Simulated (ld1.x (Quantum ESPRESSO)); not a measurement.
# Pseudopotential generation for Sb: PAW, PBE

Aim: build the potential from the settings below, then test how well it stands in for the atom: other configurations, scattering, ghost states and the plane-wave cutoff that it needs.

Program: ld1.x (Quantum ESPRESSO) 7.5. Reference atom: PBE, scalar-relativistic, spherical and spin-unpolarised. All values are calculated.

## (1) Starting point

The settings as typed:

```
element                 : antimony (Sb, Z = 51)
type                    : PAW
frozen core             : [Kr]
valence charge          : 15
reference configuration : 4d10 5s2 5p3
partial waves           : 5s (bound): rcut 1.55, rcutus 2.20 bohr; 5s channel at 3.9 Ry: rcut 1.55, rcutus 2.20 bohr; 5p (bound): rcut 1.65, rcutus 2.10 bohr; 5p channel at 2.35 Ry: rcut 1.65, rcutus 2.10 bohr; 4d (bound): rcut 1.10, rcutus 1.30 bohr; 4d channel at -0.25 Ry: rcut 1.10, rcutus 1.30 bohr
local potential         : all-electron potential smoothed inside 1.50 bohr (lloc = -1)
core correction         : not asked for
augmentation charge     : PSQ, inside the norm-conserving radii
```

The nodes and maxima of the atom's own shells, from an earlier all-electron run, set the scale for the radii.

All-electron outer shells of the reference configuration (PBE, scalar-relativistic, ld1.x):

```json
{"shell": "4s", "level (eV)": "-148.83", "outermost node (bohr)": "0.39", "outermost maximum (bohr)": "0.73"}
{"shell": "4p", "level (eV)": "-101.79", "outermost node (bohr)": "0.39", "outermost maximum (bohr)": "0.76"}
{"shell": "4d", "level (eV)": "-33.51", "outermost node (bohr)": "0.38", "outermost maximum (bohr)": "0.84"}
{"shell": "5s", "level (eV)": "-12.83", "outermost node (bohr)": "0.95", "outermost maximum (bohr)": "1.90"}
{"shell": "5p", "level (eV)": "-4.83", "outermost node (bohr)": "1.04", "outermost maximum (bohr)": "2.35"}
```

## (2) Generation

The input, Sb.in:

```
 &input
   title='Sb', zed=51., rel=1, dft='PBE', iswitch=3,
   config='[Kr] 4d10 5s2 5p3',
   nld=3, rlderiv=2.40, eminld=-4.0, emaxld=5.0, deld=0.02
 /
 &inputp
   pseudotype=3, lpaw=.true., tm=.true., lloc=-1, rcloc=1.50,
   nlcc=.false.,
   which_augfun='PSQ', rmatch_augfun_nc=.true.,
   file_pseudopw='Sb.UPF', file_wfcaegen='ae.wfc', file_wfcncgen='nc.wfc', file_beta='beta', file_chi='chi', file_wfcusgen='us.wfc'
 /
6
5S  1  0   2.00   0.00  1.55  2.20  0.0
5S  1  0   0.00   3.90  1.55  2.20  0.0
5P  2  1   3.00   0.00  1.65  2.10  0.0
5P  2  1   0.00   2.35  1.65  2.10  0.0
4D  3  2  10.00   0.00  1.10  1.30  0.0
4D  3  2   0.00  -0.25  1.10  1.30  0.0
 &test
   configts(1)='4d10 5s2 5p3'
 /
```

The run is started by

```console
$ ld1.x < Sb.in > Sb.out
```

The output, Sb.out (without the banner and most projector matrices):

```text
     Program LD1 v.7.5
     --------------------------- All-electron run ----------------------------

     Sb
     scalar relativistic calculation

     atomic number is 51.00
     dft =PBE   lsd =0 sic =0 latt =0  beta=0.20 tr2=1.0E-14
     Exchange-correlation= PBE
                           (   1   4   3   4   0   0   0)
     mesh =1243 r(mesh) =  98.80758 a.u. xmin = -7.00 dx = 0.01250
     1 Ry =  13.60569312 eV, c = 137.03599908

     n l     nl                  e(Ry)          e(Ha)          e(eV)
     1 0     1S 1( 2.00)     -2227.4355     -1113.7177    -30305.8032
     2 0     2S 1( 2.00)      -338.9497      -169.4749     -4611.6462
     2 1     2P 1( 6.00)      -304.2841      -152.1420     -4139.9956
     3 0     3S 1( 2.00)       -66.4523       -33.2262      -904.1302
     3 1     3P 1( 6.00)       -55.1533       -27.5766      -750.3986
     4 0     4S 1( 2.00)       -10.9391        -5.4696      -148.8341
     4 1     4P 1( 6.00)        -7.4812        -3.7406      -101.7871
     3 2     3D 1(10.00)       -37.9157       -18.9579      -515.8696
     4 2     4D 1(10.00)        -2.4628        -1.2314       -33.5079
     5 0     5S 1( 2.00)        -0.9430        -0.4715       -12.8305
     5 1     5P 1( 3.00)        -0.3548        -0.1774        -4.8278

     final scf error:  9.3E-15 reached in  25 iterations

     Etot =  -12962.908074 Ry,   -6481.454037 Ha, -176369.349231 eV

     Ekin =   13558.029935 Ry,    6779.014967 Ha,  184466.394641 eV
     Encl =  -31351.634012 Ry,  -15675.817006 Ha, -426560.711266 eV
     Eh   =    5170.905808 Ry,    2585.452904 Ha,   70353.757593 eV
     Exc  =    -340.209805 Ry,    -170.104902 Ha,   -4628.790199 eV

     normalization and overlap integrals

     s(1S/1S) =  1.000000  <r> =   0.0284  <r2> =    0.0011  r(max) =   0.0184
     s(2S/2S) =  1.000000  <r> =   0.1226  <r2> =    0.0177  r(max) =   0.1034
     s(2P/2P) =  1.000000  <r> =   0.1071  <r2> =    0.0140  r(max) =   0.0826
     s(3S/3S) =  1.000000  <r> =   0.3305  <r2> =    0.1249  r(max) =   0.2991
     s(3P/3P) =  1.000000  <r> =   0.3288  <r2> =    0.1254  r(max) =   0.2918
     s(4S/4S) =  1.000000  <r> =   0.7908  <r2> =    0.7072  r(max) =   0.7266
     s(4P/4P) =  1.000000  <r> =   0.8523  <r2> =    0.8293  r(max) =   0.7639
     s(3D/3D) =  1.000000  <r> =   0.3054  <r2> =    0.1106  r(max) =   0.2449
     s(4D/4D) =  1.000000  <r> =   1.0302  <r2> =    1.2548  r(max) =   0.8442
     s(5S/5S) =  1.000000  <r> =   2.2266  <r2> =    5.6485  r(max) =   1.9025
     s(5P/5P) =  1.000000  <r> =   2.9196  <r2> =    9.9411  r(max) =   2.3530

     ------------------------ End of All-electron run ------------------------

     --------------------- Generating PAW atomic setup --------------------

      Generating local potential from pseudized AE potential:
      Matching radius rcloc =   1.5000

      Local pseudo, rcloc= 1.482 Estimated cut-off energy=    11.41 Ry

      Computing core charge for PAW:

       r > 0.61 : true rho core
       r < 0.61 : rho core = a sin(br)/r    a=  29.38  b=   3.52

      Integrated core pseudo-charge :  11.73
      Wfc-us  5S rcutus= 2.210  Estimated cut-off energy=     9.64 Ry
      Wfc-us  5S rcutus= 2.210  Estimated cut-off energy=    20.91 Ry
      Wfc-us  5P rcutus= 2.103  Estimated cut-off energy=    16.53 Ry
      Wfc-us  5P rcutus= 2.103  Estimated cut-off energy=    21.80 Ry
      Wfc-us  4D rcutus= 1.308  Estimated cut-off energy=    68.64 Ry
      Wfc-us  4D rcutus= 1.308  Estimated cut-off energy=    85.15 Ry

     Required augmentation: PSQ   radius:    2.200000

     Q pseudized with Bessel functions
     Expected ecutrho=     425.5299 due to l1=  2   l2=  2

     Estimated PAW energy = -475.541735 Ryd

     The PAW screened D coefficients
     3.69654     2.62486     0.00000     0.00000     0.00000     0.00000
     2.62486     2.24150     0.00000     0.00000     0.00000     0.00000
     0.00000     0.00000     0.59020     0.84065     0.00000     0.00000
     0.00000     0.00000     0.84065     1.22277     0.00000     0.00000
     0.00000     0.00000     0.00000     0.00000    -2.60326    -1.59609
     0.00000     0.00000     0.00000     0.00000    -1.59609    -0.98389

     The PAW descreened D coefficients (US)
     1.66503     1.82485     0.00000     0.00000     0.00000     0.00000
     1.82485   -16.87059     0.00000     0.00000     0.00000     0.00000
     0.00000     0.00000     0.96050     1.11923     0.00000     0.00000
     0.00000     0.00000     1.11923     1.27023     0.00000     0.00000
     0.00000     0.00000     0.00000     0.00000     1.63881     1.50107
     0.00000     0.00000     0.00000     0.00000     1.50107     0.32074

     ------------------- End of pseudopotential generation -------------------

     [... the all-electron block is printed once more ...]


     Computing logarithmic derivative in   2.39754
     Computing logarithmic derivative in   2.39754
     Computing the partial wave expansion
     R is outside the sphere for l=    0 j= 0.00
     R is outside the sphere for l=    0 j= 0.00
     R is outside the sphere for l=    1 j= 0.00
     R is outside the sphere for l=    1 j= 0.00
     R is outside the sphere for l=    2 j= 0.00
     R is outside the sphere for l=    2 j= 0.00

     ---------------------- Testing the pseudopotential ----------------------

     Sb
     scalar relativistic calculation

     atomic number is 51.00   valence charge is 15.00
     dft = SLA  PW   PBX  PBC   lsd =0 sic =0 latt =0  beta=0.20 tr2=1.0E-14
     mesh =1243 r(mesh) =  98.80758 xmin = -7.00 dx = 0.01250

     n l     nl             e AE (Ry)        e PS (Ry)    De AE-PS (Ry)
     3 2     4D   1(10.00)       -2.46278       -2.46277       -0.00001
     1 0     5S   1( 2.00)       -0.94302       -0.94302       -0.00001
     2 1     5P   1( 3.00)       -0.35484       -0.35482       -0.00001

     eps = 2.6E-15  iter =  8

     Etot =  -12962.908074 Ry,   -6481.454037 Ha, -176369.349231 eV
     Etotps =  -475.541658 Ry,    -237.770829 Ha,   -6470.073871 eV

     Ekin =     294.395985 Ry,     147.197992 Ha,    4005.461425 eV
     Encl =    -570.158250 Ry,    -285.079125 Ha,   -7757.398181 eV
     Ehrt =     140.430385 Ry,      70.215192 Ha,    1910.652718 eV
     Ecxc =    -340.209778 Ry,    -170.104889 Ha,   -4628.789833 eV

     ---------------------- End of pseudopotential test ----------------------
```

It took 2.1 s on 1 thread of Neoverse-V1, shared host. This counts the later configuration tests of the new file too.

All-electron and pseudo partial waves u(r) = r·R(r), from the program's wave files:

| r (bohr) | 5p AE | 5p PS | 5s AE | 5s PS |
| --- | --- | --- | --- | --- |
| 0.110 | -0.0417 | 0.0035 | -0.1150 | 0.0804 |
| 0.220 | 0.1757 | 0.0141 | 0.2312 | 0.1598 |
| 0.330 | 0.0926 | 0.0313 | 0.1264 | 0.2373 |
| 0.440 | -0.1004 | 0.0550 | -0.1590 | 0.3120 |
| 0.550 | -0.2402 | 0.0845 | -0.3441 | 0.3830 |
| 0.660 | -0.2852 | 0.1193 | -0.3696 | 0.4496 |
| 0.770 | -0.2502 | 0.1585 | -0.2732 | 0.5112 |
| 0.880 | -0.1646 | 0.2014 | -0.1117 | 0.5671 |
| 0.990 | -0.0545 | 0.2469 | 0.0702 | 0.6169 |
| 1.100 | 0.0621 | 0.2942 | 0.2445 | 0.6603 |
| 1.210 | 0.1740 | 0.3421 | 0.3966 | 0.6971 |
| 1.320 | 0.2754 | 0.3897 | 0.5207 | 0.7271 |
| 1.430 | 0.3636 | 0.4359 | 0.6162 | 0.7502 |
| 1.540 | 0.4379 | 0.4796 | 0.6851 | 0.7666 |
| 1.650 | 0.4986 | 0.5200 | 0.7306 | 0.7762 |
| 1.760 | 0.5469 | 0.5559 | 0.7567 | 0.7792 |
| 1.870 | 0.5839 | 0.5867 | 0.7666 | 0.7759 |
| 1.980 | 0.6110 | 0.6114 | 0.7635 | 0.7663 |
| 2.090 | 0.6293 | 0.6293 | 0.7503 | 0.7507 |
| 2.200 | 0.6402 | 0.6402 | 0.7293 | 0.7293 |
| 2.310 | 0.6446 | 0.6446 | 0.7025 | 0.7025 |
| 2.420 | 0.6436 | 0.6436 | 0.6715 | 0.6715 |
| 2.530 | 0.6381 | 0.6381 | 0.6378 | 0.6378 |
| 2.640 | 0.6288 | 0.6288 | 0.6025 | 0.6025 |
| 2.750 | 0.6164 | 0.6164 | 0.5664 | 0.5664 |
| 2.860 | 0.6016 | 0.6016 | 0.5303 | 0.5303 |

## (3) Configuration tests

The input, Sb.test.in:

```
 &input
   title='Sb', zed=51., rel=1, dft='PBE', iswitch=2,
   config='[Kr] 4d10 5s2 5p3'
 /
 &test
   file_pseudo='Sb.UPF', nconf=8,
   configts(1)='4d10 5s2 5p3',
   configts(2)='4d10 5s2 5p2',
   configts(3)='4d10 5s2 5p1',
   configts(4)='4d10 5s2 5p0',
   configts(5)='4d10 5s1 5p4',
   configts(6)='4d10 5s2 5p2.5',
   configts(7)='4d10 5s1 5p0',
   configts(8)='4d9 5s2 5p3'
 /
```

The run is started by

```console
$ ld1.x < Sb.test.in > Sb.test.out
```

Sb.test.out, the pseudopotential blocks:

```text
     ---------------------- Testing the pseudopotential ----------------------

     Sb
     scalar relativistic calculation

     atomic number is 51.00   valence charge is 15.00
     dft =SLA  PW   PBX  PBC   lsd =0 sic =0 latt =0  beta=0.20 tr2=1.0E-14
     mesh =1243 r(mesh) =  98.80758 xmin = -7.00 dx = 0.01250

     n l     nl             e AE (Ry)        e PS (Ry)    De AE-PS (Ry)
     3 2     4D   1(10.00)       -2.46278       -2.46277       -0.00001
     1 0     5S   1( 2.00)       -0.94302       -0.94302       -0.00001
     2 1     5P   1( 3.00)       -0.35484       -0.35482       -0.00001

     eps = 2.6E-15  iter =  8

     Etot =  -12962.908074 Ry,   -6481.454037 Ha, -176369.349231 eV
     Etotps =  -475.541658 Ry,    -237.770829 Ha,   -6470.073871 eV

     Ekin =     294.395985 Ry,     147.197992 Ha,    4005.461425 eV
     Encl =    -570.158250 Ry,    -285.079125 Ha,   -7757.398181 eV
     Ehrt =     140.430385 Ry,      70.215192 Ha,    1910.652718 eV
     Ecxc =    -340.209778 Ry,    -170.104889 Ha,   -4628.789833 eV

     ---------------------- End of pseudopotential test ----------------------

     ---------------------- Testing the pseudopotential ----------------------

     Sb
     [...]
     n l     nl             e AE (Ry)        e PS (Ry)    De AE-PS (Ry)
     3 2     4D   1(10.00)       -3.08747       -3.08751        0.00003
     1 0     5S   1( 2.00)       -1.51689       -1.51686       -0.00003
     2 1     5P   1( 2.00)       -0.88146       -0.88140       -0.00005

     eps = 9.2E-15  iter = 11

     Etot =  -12962.296789 Ry,   -6481.148394 Ha, -176361.032276 eV
     Etotps =  -474.930266 Ry,    -237.465133 Ha,   -6461.755457 eV
     dEtot_ae =       0.611285 Ry
     dEtot_ps =       0.611392 Ry,   Delta E=      -0.000107 Ry

     [...]
     ---------------------- End of pseudopotential test ----------------------

     ---------------------- Testing the pseudopotential ----------------------

     Sb
     [...]
     n l     nl             e AE (Ry)        e PS (Ry)    De AE-PS (Ry)
     3 2     4D   1(10.00)       -3.81151       -3.81244        0.00093
     1 0     5S   1( 2.00)       -2.16204       -2.16199       -0.00005
     2 1     5P   1( 1.00)       -1.47592       -1.47580       -0.00012

     eps = 7.2E-15  iter = 15

     Etot =  -12961.123165 Ry,   -6480.561582 Ha, -176345.064311 eV
     Etotps =  -473.756449 Ry,    -236.878225 Ha,   -6445.784863 eV
     dEtot_ae =       1.784909 Ry
     dEtot_ps =       1.785209 Ry,   Delta E=      -0.000300 Ry

     [...]
     ---------------------- End of pseudopotential test ----------------------

     ---------------------- Testing the pseudopotential ----------------------

     Sb
     [...]
     n l     nl             e AE (Ry)        e PS (Ry)    De AE-PS (Ry)
     3 2     4D   1(10.00)       -4.61393       -4.61773        0.00380
     1 0     5S   1( 2.00)       -2.85948       -2.85946       -0.00001
     2 1     5P   1( 0.00)       -2.12122       -2.12110       -0.00012

     eps = 3.0E-15  iter = 17

     Etot =  -12959.328843 Ry,   -6479.664422 Ha, -176320.651321 eV
     Etotps =  -471.961823 Ry,    -235.980912 Ha,   -6421.367736 eV
     dEtot_ae =       3.579230 Ry
     dEtot_ps =       3.579835 Ry,   Delta E=      -0.000605 Ry

     [...]
     ---------------------- End of pseudopotential test ----------------------

     ---------------------- Testing the pseudopotential ----------------------

     Sb
     [...]
     n l     nl             e AE (Ry)        e PS (Ry)    De AE-PS (Ry)
     3 2     4D   1(10.00)       -2.56549       -2.56638        0.00089
     1 0     5S   1( 1.00)       -1.00144       -1.00137       -0.00007
     2 1     5P   1( 4.00)       -0.39734       -0.39733       -0.00002

     eps = 6.4E-15  iter = 14

     Etot =  -12962.311861 Ry,   -6481.155930 Ha, -176361.237344 eV
     Etotps =  -474.945421 Ry,    -237.472711 Ha,   -6461.961652 eV
     dEtot_ae =       0.596213 Ry
     dEtot_ps =       0.596237 Ry,   Delta E=      -0.000024 Ry

     [...]
     ---------------------- End of pseudopotential test ----------------------

     ---------------------- Testing the pseudopotential ----------------------

     Sb
     [...]
     n l     nl             e AE (Ry)        e PS (Ry)    De AE-PS (Ry)
     3 2     4D   1(10.00)       -2.76079       -2.76073       -0.00005
     1 0     5S   1( 2.00)       -1.21927       -1.21925       -0.00002
     2 1     5P   1( 2.50)       -0.60809       -0.60806       -0.00003

     eps = 6.7E-15  iter = 10

     Etot =  -12962.668324 Ry,   -6481.334162 Ha, -176366.087274 eV
     Etotps =  -475.301873 Ry,    -237.650937 Ha,   -6466.811425 eV
     dEtot_ae =       0.239749 Ry
     dEtot_ps =       0.239785 Ry,   Delta E=      -0.000036 Ry

     [...]
     ---------------------- End of pseudopotential test ----------------------

     ---------------------- Testing the pseudopotential ----------------------

     Sb
     [...]
     n l     nl             e AE (Ry)        e PS (Ry)    De AE-PS (Ry)
     3 2     4D   1(10.00)       -5.57721       -5.58901        0.01180  !
     1 0     5S   1( 1.00)       -3.65910       -3.65879       -0.00030
     2 1     5P   1( 0.00)       -2.86151       -2.86152        0.00001

     eps = 4.3E-17  iter = 17

     Etot =  -12956.073328 Ry,   -6478.036664 Ha, -176276.357778 eV
     Etotps =  -468.705801 Ry,    -234.352901 Ha,   -6377.067294 eV
     dEtot_ae =       6.834746 Ry
     dEtot_ps =       6.835857 Ry,   Delta E=      -0.001112 Ry

     [...]
     ---------------------- End of pseudopotential test ----------------------

     ---------------------- Testing the pseudopotential ----------------------

     Sb
     [...]
     n l     nl             e AE (Ry)        e PS (Ry)    De AE-PS (Ry)
     3 2     4D   1( 9.00)       -3.55367       -3.57409        0.02042  !
     1 0     5S   1( 2.00)       -1.68284       -1.68378        0.00094
     2 1     5P   1( 3.00)       -0.99256       -0.99347        0.00091

     eps = 5.7E-15  iter = 15

     Etot =  -12959.914075 Ry,   -6479.957037 Ha, -176328.613802 eV
     Etotps =  -472.537312 Ry,    -236.268656 Ha,   -6429.197663 eV
     dEtot_ae =       2.993999 Ry
     dEtot_ps =       3.004346 Ry,   Delta E=      -0.010347 Ry

     [...]
     ---------------------- End of pseudopotential test ----------------------
```

Energies count from the reference configuration 4d10 5s2 5p3; the error is all-electron less pseudo.

```csv
valence configuration,charge,ΔE all-electron (eV),error AE − PS (meV)
4d10 5s2 5p2,+1,8.317,-1.5
4d10 5s2 5p1,+2,24.285,-4.1
4d10 5s2 5p0,+3,48.698,-8.2
4d10 5s1 5p4,0,8.112,-0.3
4d10 5s2 5p2.5,+0.5,3.262,-0.5
4d10 5s1 5p0,+4,92.991,-15
4d9 5s2 5p3,+1,40.735,-141
```

## (4) Scattering by logarithmic derivatives

Taken from the files of the generation run. The phase is arctan(r·u′/u) with u = r·R, unwrapped, with energies in Ry. A pole is an energy at which the radial function vanishes at the test radius. The pseudo phase is shifted by a multiple of π to meet the all-electron one at the reference energy. Levels narrower than the energy grid can be missing from the poles. The last column is the largest difference on the grid between −1 and +1 Ry.

| channel | radius (bohr) | reference (Ry) | poles AE | poles PS | window around the reference with phases within 0.05 rad (Ry) | largest difference near zero (rad) |
| --- | --- | --- | --- | --- | --- | --- |
| s | 2.40 | -0.94 | 0.85 | 0.85 | the whole range | 0.000 |
| p | 2.40 | -0.35 | 2.31 | 2.31, 4.28 | below 4.1 | 0.000 |
| d | 2.40 | -2.46 | -2.37, 4.90 | -2.37, 4.90 | the whole range | 0.000 |

Phases (rad) along the scan:

| E (Ry) | d AE | d PS | s AE | s PS |
| --- | --- | --- | --- | --- |
| -4.00 | 1.346 | 1.346 | 1.299 | 1.299 |
| -3.52 | 1.321 | 1.321 | 1.265 | 1.265 |
| -3.04 | 1.267 | 1.267 | 1.215 | 1.215 |
| -2.56 | 0.281 | 0.281 | 1.133 | 1.134 |
| -2.08 | -1.739 | -1.739 | 0.976 | 0.976 |
| -1.60 | -1.812 | -1.812 | 0.573 | 0.573 |
| -1.12 | -1.862 | -1.862 | -0.444 | -0.444 |
| -0.64 | -1.918 | -1.918 | -1.137 | -1.137 |
| -0.16 | -1.997 | -1.997 | -1.380 | -1.380 |
| 0.32 | -2.126 | -2.126 | -1.495 | -1.495 |
| 0.80 | -2.375 | -2.375 | -1.565 | -1.565 |
| 1.28 | -2.929 | -2.928 | -1.616 | -1.616 |
| 1.76 | -3.737 | -3.736 | -1.658 | -1.658 |
| 2.24 | -4.205 | -4.205 | -1.699 | -1.699 |
| 2.72 | -4.418 | -4.418 | -1.742 | -1.742 |
| 3.20 | -4.532 | -4.532 | -1.794 | -1.794 |
| 3.68 | -4.604 | -4.604 | -1.864 | -1.864 |
| 4.16 | -4.655 | -4.654 | -1.972 | -1.972 |
| 4.64 | -4.694 | -4.694 | -2.169 | -2.170 |

## (5) Cutoff and ghost test in a Bessel basis

A separate test, outside the generator: the pseudo-atom's Hamiltonian at the reference potential is diagonalised in spherical Bessel functions j_l(qr) that vanish at 20 bohr, with q² up to the cutoff.

All-electron valence levels (Ry): 5s -0.9430, 5p -0.3548, 4d -2.4628. The lowest levels of each channel (Ry) by cutoff; the last column sums, over occupied levels, occupation times the distance from the level at 400 Ry. A positive value at high cutoff is not a bound level.

| cutoff (Ry) | s #1 | s #2 | p #1 | d #1 | f #1 | Σ f·Δε (mRy) |
| --- | --- | --- | --- | --- | --- | --- |
| 8 | -0.9429 | -0.0358 | -0.3541 | -0.1038 | 0.1093 | 23593.0 |
| 15 | -0.9430 | -0.2381 | -0.3548 | -0.6606 | 0.1093 | 18022.4 |
| 30 | -6.4492 | -0.9431 | -0.3548 | -1.9735 | 0.1093 | 4893.1 |
| 45 | -7.2723 | -0.9431 | -0.3549 | -2.4058 | 0.1093 | 570.3 |
| 60 | -7.3576 | -0.9431 | -0.3549 | -2.4602 | 0.1093 | 26.8 |
| 90 | -7.3678 | -0.9431 | -0.3549 | -2.4621 | 0.1093 | 7.0 |
| 140 | -7.3680 | -0.9431 | -0.3549 | -2.4627 | 0.1093 | 1.1 |
| 160 | -7.3680 | -0.9431 | -0.3549 | -2.4628 | 0.1093 | 0.5 |
| 200 | -7.3680 | -0.9431 | -0.3549 | -2.4628 | 0.1093 | 0.3 |
| 400 | -7.3680 | -0.9431 | -0.3549 | -2.4628 | 0.1093 | 0.0 |

The sum stays within 10 mRy from 90 Ry and within 1 mRy from 160 Ry. The sum leaves out empty levels, which can need more. Ghost test: ghost state, bound below the all-electron valence or empty levels of the same l: s at -100.2 eV.

## (6) Outcome

| quantity | value |
| --- | --- |
| cutoffs for 10 and 1 mRy, occupied levels | 90 Ry and 160 Ry |
| bound ghosts | s at -100.25 eV |
| largest test error (AE − PS) | -141 meV, for 4d9 5s2 5p3 |
| largest phase difference near zero energy, channels read | 0.000 rad |
| lowest eigenvalue of the overlap (Bessel basis) | 0.329 (s) |
| density cutoff estimated by the generator | 426 Ry |

**Reading.** A bound ghost (s) makes it unfit for use: electrons can fall into a state that the atom doesn't have. The worst unpolarised test, 4d9 5s2 5p3, is off by 141 meV on 40.7 eV; by total energies transferability rates as poor. It counts as hard, with 90 Ry needed at the looser tolerance. The slowest occupied level is 4d: taken alone it needs 90 Ry to come within 1 mRy, against 6 Ry or less for 5s. Near zero energy the phases of the channels with partial waves agree within 0.001 rad.
